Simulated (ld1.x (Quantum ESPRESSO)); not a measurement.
# Thorium: generating and testing a PAW potential

Aim: build the potential from the settings below, then test how well it stands in for the atom: other configurations, scattering, ghost states and the plane-wave cutoff that it needs.

Method: ld1.x (Quantum ESPRESSO) 7.5, PBE, scalar-relativistic.

## Step 1: The atom and the settings

The settings as typed:

| Item | Value |
| --- | --- |
| element | thorium (Th, Z = 90) |
| type | PAW |
| frozen core | [Xe] 4f14 5d10 |
| valence charge | 12 |
| reference configuration | 5f0 6s2 6p6 6d2 7s2 7p0 |
| partial waves | 6s (bound): rcut 2.30, rcutus 2.75 bohr; 7s (bound): rcut 2.30, rcutus 2.75 bohr; 6p (bound): rcut 3.30, rcutus 3.55 bohr; 7p (bound, empty): rcut 3.30, rcutus 3.55 bohr; 6d (bound): rcut 1.85, rcutus 2.50 bohr; 6d channel at 0.2 Ry: rcut 1.85, rcutus 2.50 bohr; 5f (bound, empty): rcut 1.15, rcutus 1.45 bohr; 5f channel at 1 Ry: rcut 1.15, rcutus 1.45 bohr |
| local potential | all-electron potential smoothed inside 1.25 bohr (lloc = -1) |
| core correction | not asked for |
| augmentation charge | BESSEL, radius 0.95 bohr |

An earlier all-electron run gives the scale for the radii.

All-electron outer shells of the reference configuration (PBE, scalar-relativistic, ld1.x):

```
shell  level (eV)  outermost node (bohr)  outermost maximum (bohr)
   5p     -190.57                   0.42                      0.73
   5d      -90.90                   0.44                      0.83
   6s      -45.89                   0.81                      1.42
   6p      -23.33                   0.93                      1.67
   7s       -4.41                   1.82                      3.53
   5f       -3.80                   0.46                      1.15
   6d       -3.08                   1.13                      2.43
   7p       -1.25                   2.27                      4.89
```

## Step 2: The generation run

The input, Th.in:

```
 &input
   title='Th', zed=90., rel=1, dft='PBE', iswitch=3,
   config='[Rn] 5f0 6d2 7s2 7p0',
   nld=4, rlderiv=3.85, eminld=-5.0, emaxld=5.0, deld=0.02
 /
 &inputp
   pseudotype=3, lpaw=.true., tm=.true., lloc=-1, rcloc=1.25,
   nlcc=.false.,
   which_augfun='BESSEL', rmatch_augfun=0.95,
   file_pseudopw='Th.UPF', file_wfcaegen='ae.wfc', file_wfcncgen='nc.wfc', file_beta='beta', file_chi='chi', file_wfcusgen='us.wfc'
 /
8
6S  1  0   2.00   0.00  2.30  2.75  0.0
7S  2  0   2.00   0.00  2.30  2.75  0.0
6P  2  1   6.00   0.00  3.30  3.55  0.0
7P  3  1   0.00   0.00  3.30  3.55  0.0
6D  3  2   2.00   0.00  1.85  2.50  0.0
6D  3  2   0.00   0.20  1.85  2.50  0.0
5F  4  3   0.00   0.00  1.15  1.45  0.0
5F  4  3   0.00   1.00  1.15  1.45  0.0
 &test
   configts(1)='5f0 6s2 6p6 6d2 7s2 7p0'
 /
```

Run with:

```
$ ld1.x < Th.in > Th.out
```

Output in Th.out (without the banner and most projector matrices):

```text
     Program LD1 v.7.5
     --------------------------- All-electron run ----------------------------

     Th
     scalar relativistic calculation

     atomic number is 90.00
     dft =PBE   lsd =0 sic =0 latt =0  beta=0.20 tr2=1.0E-14
     Exchange-correlation= PBE
                           (   1   4   3   4   0   0   0)
     mesh =1289 r(mesh) =  99.50325 a.u. xmin = -7.00 dx = 0.01250
     1 Ry =  13.60569312 eV, c = 137.03599908

     n l     nl                  e(Ry)          e(Ha)          e(eV)
     1 0     1S 1( 2.00)     -8089.5431     -4044.7715   -110063.8403
     2 0     2S 1( 2.00)     -1500.0551      -750.0275    -20409.2891
     2 1     2P 1( 6.00)     -1254.6239      -627.3120    -17070.0280
     3 0     3S 1( 2.00)      -375.9619      -187.9809     -5115.2219
     3 1     3P 1( 6.00)      -307.4729      -153.7365     -4183.3821
     4 0     4S 1( 2.00)       -94.5304       -47.2652     -1286.1518
     4 1     4P 1( 6.00)       -72.1496       -36.0748      -981.6452
     3 2     3D 1(10.00)      -246.2264      -123.1132     -3350.0809
     5 0     5S 1( 2.00)       -20.8196       -10.4098      -283.2655
     5 1     5P 1( 6.00)       -14.0063        -7.0031      -190.5651
     4 2     4D 1(10.00)       -48.9976       -24.4988      -666.6457
     6 0     6S 1( 2.00)        -3.3726        -1.6863       -45.8869
     5 2     5D 1(10.00)        -6.6807        -3.3403       -90.8955
     4 3     4F 1(14.00)       -24.2109       -12.1054      -329.4061
     6 1     6P 1( 6.00)        -1.7146        -0.8573       -23.3285
     5 3     5F 1( 0.00)        -0.2796        -0.1398        -3.8045
     6 2     6D 1( 2.00)        -0.2267        -0.1133        -3.0843
     7 0     7S 1( 2.00)        -0.3244        -0.1622        -4.4131
     7 1     7P 1( 0.00)        -0.0917        -0.0459        -1.2482

     final scf error:  5.6E-15 reached in  25 iterations

     Etot =  -52895.233354 Ry,  -26447.616677 Ha, -719676.312682 eV

     Ekin =   61732.312656 Ry,   30866.156328 Ha,  839910.901767 eV
     Encl = -133468.827397 Ry,  -66734.413699 Ha,-1815935.907054 eV
     Eh   =   19748.167878 Ry,    9874.083939 Ha,  268687.511892 eV
     Exc  =    -906.886491 Ry,    -453.443245 Ha,  -12338.819287 eV

     normalization and overlap integrals

     s(1S/1S) =  1.000000  <r> =   0.0141  <r2> =    0.0003  r(max) =   0.0084
     s(2S/2S) =  1.000000  <r> =   0.0592  <r2> =    0.0042  r(max) =   0.0498
     s(2P/2P) =  1.000000  <r> =   0.0549  <r2> =    0.0037  r(max) =   0.0423
     s(3S/3S) =  1.000000  <r> =   0.1527  <r2> =    0.0267  r(max) =   0.1405
     s(3P/3P) =  1.000000  <r> =   0.1565  <r2> =    0.0284  r(max) =   0.1441
     s(4S/4S) =  1.000000  <r> =   0.3316  <r2> =    0.1240  r(max) =   0.3167
     s(4P/4P) =  1.000000  <r> =   0.3565  <r2> =    0.1442  r(max) =   0.3371
     s(3D/3D) =  1.000000  <r> =   0.1422  <r2> =    0.0236  r(max) =   0.1165
     s(5S/5S) =  1.000000  <r> =   0.6972  <r2> =    0.5430  r(max) =   0.6621
     s(5P/5P) =  1.000000  <r> =   0.7848  <r2> =    0.6909  r(max) =   0.7318
     s(4D/4D) =  1.000000  <r> =   0.3707  <r2> =    0.1581  r(max) =   0.3371
     s(6S/6S) =  1.000000  <r> =   1.5341  <r2> =    2.6264  r(max) =   1.4193
     s(5D/5D) =  1.000000  <r> =   0.9287  <r2> =    0.9792  r(max) =   0.8292
     s(4F/4F) =  1.000000  <r> =   0.3702  <r2> =    0.1610  r(max) =   0.2975
     s(6P/6P) =  1.000000  <r> =   1.8774  <r2> =    3.9618  r(max) =   1.6698
     s(5F/5F) =  1.000000  <r> =   1.6009  <r2> =    3.2182  r(max) =   1.1476
     s(6D/6D) =  1.000000  <r> =   3.1485  <r2> =   11.7241  r(max) =   2.4295
     s(7S/7S) =  1.000000  <r> =   4.0641  <r2> =   18.6376  r(max) =   3.5349
     s(7P/7P) =  1.000000  <r> =   5.9758  <r2> =   40.9644  r(max) =   4.8924

     ------------------------ End of All-electron run ------------------------

     --------------------- Generating PAW atomic setup --------------------

      Generating local potential from pseudized AE potential:
      Matching radius rcloc =   1.2500

      Local pseudo, rcloc= 1.253 Estimated cut-off energy=    15.78 Ry

      Computing core charge for PAW:

       r > 1.25 : true rho core
       r < 1.25 : rho core = a sin(br)/r    a=  14.78  b=   2.16

      Integrated core pseudo-charge :  10.92
      Wfc-us  6S rcutus= 2.719  Estimated cut-off energy=     7.79 Ry
      Wfc-us  7S rcutus= 2.719  Estimated cut-off energy=    15.78 Ry
      Wfc-us  6P rcutus= 3.579  Estimated cut-off energy=     6.98 Ry
      Wfc-us  7P rcutus= 3.579  Estimated cut-off energy=    13.03 Ry
      Wfc-us  6D rcutus= 2.522  Estimated cut-off energy=    17.51 Ry
      Wfc-us  6D rcutus= 2.522  Estimated cut-off energy=    18.32 Ry
      Wfc-us  5F rcutus= 1.455  Estimated cut-off energy=    73.17 Ry
      Wfc-us  5F rcutus= 1.455  Estimated cut-off energy=    77.72 Ry

     Required augmentation: BESSEL   radius:    0.950000
     Suggested rho cutoff for augmentation: 170.79 Ry

     Estimated PAW energy = -965.659172 Ryd

     The PAW screened D coefficients
    15.15231    12.28693     0.00000     0.00000     0.00000     0.00000
     0.00000     0.00000
    12.28693     9.43773     0.00000     0.00000     0.00000     0.00000
     0.00000     0.00000
     0.00000     0.00000     0.05199     2.27260     0.00000     0.00000
     0.00000     0.00000
     0.00000     0.00000     2.27260     3.48546     0.00000     0.00000
     0.00000     0.00000
     0.00000     0.00000     0.00000     0.00000     0.62033     0.55728
     0.00000     0.00000
     0.00000     0.00000     0.00000     0.00000     0.55728     0.50192
     0.00000     0.00000
     0.00000     0.00000     0.00000     0.00000     0.00000     0.00000
    -0.23336    -0.15321
     0.00000     0.00000     0.00000     0.00000     0.00000     0.00000
    -0.15321    -0.08770

     The PAW descreened D coefficients (US)
    -2.61746    -7.98394     0.00000     0.00000     0.00000     0.00000
     0.00000     0.00000
    -7.98394    -6.84610     0.00000     0.00000     0.00000     0.00000
     0.00000     0.00000
     0.00000     0.00000    19.76603    -9.59590     0.00000     0.00000
     0.00000     0.00000
     0.00000     0.00000    -9.59590   -16.84216     0.00000     0.00000
     0.00000     0.00000
     0.00000     0.00000     0.00000     0.00000    -1.20178    -1.04989
     0.00000     0.00000
     0.00000     0.00000     0.00000     0.00000    -1.04989    -0.91592
     0.00000     0.00000
     0.00000     0.00000     0.00000     0.00000     0.00000     0.00000
     4.17044     3.32697
     0.00000     0.00000     0.00000     0.00000     0.00000     0.00000
     3.32697     2.69660

     ------------------- End of pseudopotential generation -------------------

     [... the all-electron block is printed once more ...]


     Computing logarithmic derivative in   3.83420
     Computing logarithmic derivative in   3.83420
     Computing the partial wave expansion
     R is outside the sphere for l=    0 j= 0.00
     R is outside the sphere for l=    0 j= 0.00
     R is outside the sphere for l=    1 j= 0.00
     R is outside the sphere for l=    1 j= 0.00
     R is outside the sphere for l=    2 j= 0.00
     R is outside the sphere for l=    2 j= 0.00
     R is outside the sphere for l=    3 j= 0.00
     R is outside the sphere for l=    3 j= 0.00

     ---------------------- Testing the pseudopotential ----------------------

     Th
     scalar relativistic calculation

     atomic number is 90.00   valence charge is 12.00
     dft = SLA  PW   PBX  PBC   lsd =0 sic =0 latt =0  beta=0.20 tr2=1.0E-14
     mesh =1289 r(mesh) =  99.50325 xmin = -7.00 dx = 0.01250

     n l     nl             e AE (Ry)        e PS (Ry)    De AE-PS (Ry)
     4 3     5F   1( 0.00)       -0.27963       -0.27955       -0.00008
     1 0     6S   1( 2.00)       -3.37263       -3.37259       -0.00004
     2 1     6P   1( 6.00)       -1.71462       -1.71458       -0.00004
     3 2     6D   1( 2.00)       -0.22669       -0.22668       -0.00001
     2 0     7S   1( 2.00)       -0.32436       -0.32436        0.00000
     3 1     7P   1( 0.00)       -0.09174       -0.09175        0.00000

     eps = 6.3E-15  iter = 11

     Etot =  -52895.233354 Ry,  -26447.616677 Ha, -719676.312682 eV
     Etotps =  -965.659166 Ry,    -482.829583 Ha,  -13138.462275 eV

     Ekin =     143.072460 Ry,      71.536230 Ha,    1946.599983 eV
     Encl =    -258.011882 Ry,    -129.005941 Ha,   -3510.430489 eV
     Ehrt =      56.167149 Ry,      28.083574 Ha,     764.192993 eV
     Ecxc =    -906.886893 Ry,    -453.443446 Ha,  -12338.824761 eV

     ---------------------- End of pseudopotential test ----------------------
```

It took 3 s on 1 thread of Intel Xeon Platinum 8488C, shared host. (Generation and the later configuration tests together.)

All-electron and pseudo partial waves u(r) = r·R(r), from the program's wave files:

```csv
r (bohr),6d AE,6d PS
0.178,0.0469,0.0018
0.355,0.1213,0.0137
0.533,-0.1627,0.0434
0.710,-0.2862,0.0941
0.888,-0.2199,0.1646
1.065,-0.0609,0.2480
1.243,0.1180,0.3367
1.420,0.2776,0.4202
1.598,0.4057,0.4920
1.775,0.4989,0.5468
1.953,0.5615,0.5844
2.130,0.5982,0.6065
2.308,0.6152,0.6168
2.485,0.6174,0.6174
2.662,0.6089,0.6089
2.840,0.5929,0.5929
3.018,0.5718,0.5718
3.195,0.5477,0.5477
3.373,0.5215,0.5215
3.550,0.4944,0.4944
3.728,0.4667,0.4667
3.905,0.4393,0.4393
4.083,0.4121,0.4121
4.260,0.3857,0.3857
4.438,0.3600,0.3600
4.615,0.3355,0.3355
```

## Step 3: Configuration tests

The input, Th.test.in:

```
 &input
   title='Th', zed=90., rel=1, dft='PBE', iswitch=2,
   config='[Rn] 5f0 6d2 7s2 7p0'
 /
 &test
   file_pseudo='Th.UPF', nconf=8,
   configts(1)='5f0 6s2 6p6 6d2 7s2 7p0',
   configts(2)='5f0 6s2 6p6 6d2 7s1 7p0',
   configts(3)='5f0 6s2 6p6 6d2 7s0 7p0',
   configts(4)='5f0 6s2 6p6 6d1 7s0 7p0',
   configts(5)='5f1 6s2 6p6 6d1 7s2 7p0',
   configts(6)='5f0 6s2 6p6 6d3 7s0 7p0',
   configts(7)='5f0 6s2 6p5 6d2 7s2 7p0',
   configts(8)='5f0 6s2 6p6 6d1 7s2 7p0'
 /
```

Run with:

```
$ ld1.x < Th.test.in > Th.test.out
```

Th.test.out, the pseudopotential blocks:

```text
     ---------------------- Testing the pseudopotential ----------------------

     Th
     scalar relativistic calculation

     atomic number is 90.00   valence charge is 12.00
     dft =SLA  PW   PBX  PBC   lsd =0 sic =0 latt =0  beta=0.20 tr2=1.0E-14
     mesh =1289 r(mesh) =  99.50325 xmin = -7.00 dx = 0.01250

     n l     nl             e AE (Ry)        e PS (Ry)    De AE-PS (Ry)
     4 3     5F   1( 0.00)       -0.27963       -0.27955       -0.00008
     1 0     6S   1( 2.00)       -3.37263       -3.37259       -0.00004
     2 1     6P   1( 6.00)       -1.71462       -1.71458       -0.00004
     3 2     6D   1( 2.00)       -0.22669       -0.22668       -0.00001
     2 0     7S   1( 2.00)       -0.32436       -0.32436        0.00000
     3 1     7P   1( 0.00)       -0.09174       -0.09175        0.00000

     eps = 6.1E-15  iter = 11

     Etot =  -52895.233354 Ry,  -26447.616677 Ha, -719676.312682 eV
     Etotps =  -965.659166 Ry,    -482.829583 Ha,  -13138.462275 eV

     Ekin =     143.072460 Ry,      71.536230 Ha,    1946.599984 eV
     Encl =    -258.011882 Ry,    -129.005941 Ha,   -3510.430489 eV
     Ehrt =      56.167149 Ry,      28.083574 Ha,     764.192993 eV
     Ecxc =    -906.886893 Ry,    -453.443446 Ha,  -12338.824761 eV

     ---------------------- End of pseudopotential test ----------------------
```

7 tests gave no usable energy difference (5f0 6s2 6p6 6d2 7s1 7p0; 5f0 6s2 6p6 6d2 7s0 7p0; 5f0 6s2 6p6 6d1 7s0 7p0; 5f1 6s2 6p6 6d1 7s2 7p0; others); the test run stopped with "negative rho".

## Step 4: Scattering by logarithmic derivatives

Taken from the files of the generation run. The phase is arctan(r·u′/u) with u = r·R, unwrapped, with energies in Ry. A pole is an energy at which the radial function vanishes at the test radius. The pseudo phase is shifted by a multiple of π to meet the all-electron one at the reference energy. Levels narrower than the energy grid can be missing from the poles. Left out: p, where the overlap operator is not positive , so their phases aren't trusted. The last column is the largest difference on the grid between −1 and +1 Ry.

| channel | radius (bohr) | reference (Ry) | poles AE | poles PS | window around the reference with phases within 0.05 rad (Ry) | largest difference near zero (rad) |
| --- | --- | --- | --- | --- | --- | --- |
| s | 3.83 | -0.32 | -3.37, 0.76 | -3.37, 0.78 | below 2.1 | 0.005 |
| d | 3.83 | -0.23 | 0.16, 3.59 | 0.16, 3.62 | the whole range | 0.001 |
| f | 3.83 | -0.28 | -0.24, 2.27 | -0.24, 2.27 | below 4.0 | 0.002 |

Phases (rad) along the scan:

```csv
E (Ry),s AE,s PS,f AE,f PS
-5.00,1.445,1.445,1.457,1.457
-4.48,1.436,1.436,1.451,1.451
-3.96,1.424,1.425,1.444,1.444
-3.44,1.384,1.384,1.435,1.435
-2.92,-1.740,-1.740,1.425,1.425
-2.40,-1.767,-1.766,1.411,1.411
-1.88,-1.806,-1.806,1.393,1.393
-1.36,-1.881,-1.880,1.365,1.365
-0.84,-2.092,-2.091,1.315,1.315
-0.32,-3.540,-3.540,0.363,0.365
0.20,-4.530,-4.528,-1.922,-1.922
0.72,-4.704,-4.700,-2.411,-2.411
1.24,-4.795,-4.787,-4.176,-4.176
1.76,-4.889,-4.867,-4.587,-4.587
2.28,-5.080,-4.998,-4.715,-4.715
2.80,-6.163,-5.424,-4.805,-4.806
3.32,-7.487,-7.093,-4.935,-4.936
3.84,-7.696,-7.584,-5.470,-5.490
4.36,-7.776,-7.713,-7.413,-7.427
4.88,-7.821,-7.774,-7.697,-7.702
```

## Step 5: Plane-wave convergence, by spherical Bessel functions

A separate test, outside the generator: the pseudo-atom's Hamiltonian at the reference potential is diagonalised in spherical Bessel functions j_l(qr) that vanish at 20 bohr, with q² up to the cutoff.

No cutoffs are read. The overlap operator is not positive in p (lowest eigenvalue -0.924), so the test is not defined there. Ghost test: ghost state, bound below the all-electron valence or empty levels of the same l: s at -141.3 eV (p not tested).

## Step 6: Outcome

```
                                                quantity                        value
                                                 cutoffs               not determined
                                            bound ghosts              s at -141.29 eV
                                     configuration tests  no usable energy difference
largest phase difference near zero energy, channels read                    0.005 rad
         lowest eigenvalue of the overlap (Bessel basis)                   -0.924 (p)
```

**Reading.** A bound ghost (s) makes it unfit for use: electrons can fall into a state that the atom doesn't have. The overlap operator is not positive definite in p, so a plane-wave run would break down once the basis is large enough. The test run broke off, so later configurations gave nothing; no test gave an energy difference. No cutoffs are read. Near zero energy the phases of the channels with partial waves that could be evaluated agree within 0.005 rad. These are tests on the free atom; a crystal test is still owed.
